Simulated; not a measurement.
# S: checks on the settings of a gradient run

Method: DFT, PBE, plane-wave PAW, default files, scalar-relativistic, as far as a step names no other.

### 1 The system as given

Symmetry: R-3, No. 148, trigonal system. The conventional cell has a = 10.766 Å, b = 10.766 Å, c = 4.225 Å, α = 90.00°, β = 90.00°, γ = 120.00°. S (site symmetry 1) is surrounded by 2 S at 2.08 Å.

As a file:

```xyz
6
Lattice="5.3830 3.1079 1.4083 -5.3830 3.1079 1.4083 0.0000 -6.2158 1.4083" Properties=species:S:1:pos:R:3 pbc="T T T"
S     1.2561    1.3973    1.6663
S    -1.8382    0.3892    1.6663
S     0.5821   -1.7865    1.6663
S    -1.2561   -1.3973    2.5587
S     1.8382   -0.3892    2.5587
S    -0.5821    1.7865    2.5587
```

The earlier run gave: gap on the mesh 1.90 eV, largest force 0.003 eV/Å, pressure 1.4 GPa.

Site by site (atoms counted from 1):

```tsv
site	atoms	first shell	V_zz (10²¹ V/m²)	η	C_Q (MHz)
S	1, 2, 3, 4, …	2 S at 2.08 Å, angle 103°	-27.8	0.40	46.7 (³³S)
```

C_Q = eQV_zz/h, which is 24.18 MHz for Q = 1 b and V_zz = 10²¹ V/m²; η = (V_xx − V_yy)/V_zz. Quadrupole moments are those of Pyykkö's year-2017 table.

### 2 A check on settings: accuracy = low, crystal.symmetry = detect: false, basis.ecutwfc = 350 eV

Input file input.yaml:

```yaml
crystal:
  lattice:
    - [5.3830001089, 3.1078765619, 1.40833]
    - [-5.3830001089, 3.1078765619, 1.40833]
    - [0.0, -6.2157531238, 1.40833]
  atoms:
    - { symbol: S, position: [0.5859962701, 0.3526479663, 0.2445193488] }
    - { symbol: S, position: [0.2445193488, 0.5859962701, 0.3526479663] }
    - { symbol: S, position: [0.3526479663, 0.2445193488, 0.5859962701] }
    - { symbol: S, position: [0.4140037299, 0.6473520337, 0.7554806512] }
    - { symbol: S, position: [0.7554806512, 0.4140037299, 0.6473520337] }
    - { symbol: S, position: [0.6473520337, 0.7554806512, 0.4140037299] }
  symmetry: { detect: false }
kpoints:
  mp_grid: { grid: [7, 7, 7] }
scf:
  occupations: { method: fermi_dirac, width: 0.05 }
hamiltonian:
  xc: pbe
  pseudopotentials: { kind: paw }
output:
  forces: true
  stress: true
  populations: true
  efg: { quadrupole_moments_barn: { S: -0.0694 }, contact_densities: true }
accuracy: low
basis:
  ecutwfc: "350 eV"
```

Run with:

```
$ dft run input.yaml --threads 1 --pin off --max-ram 2560MiB --backend cpu --events-out ev --progress --plain --runs-dir out
```

**Question.** How long does this run take on 1 thread of Arm Neoverse V2, shared host, and how much memory does it need?

About 42 s, with a peak of 0.58 GiB.
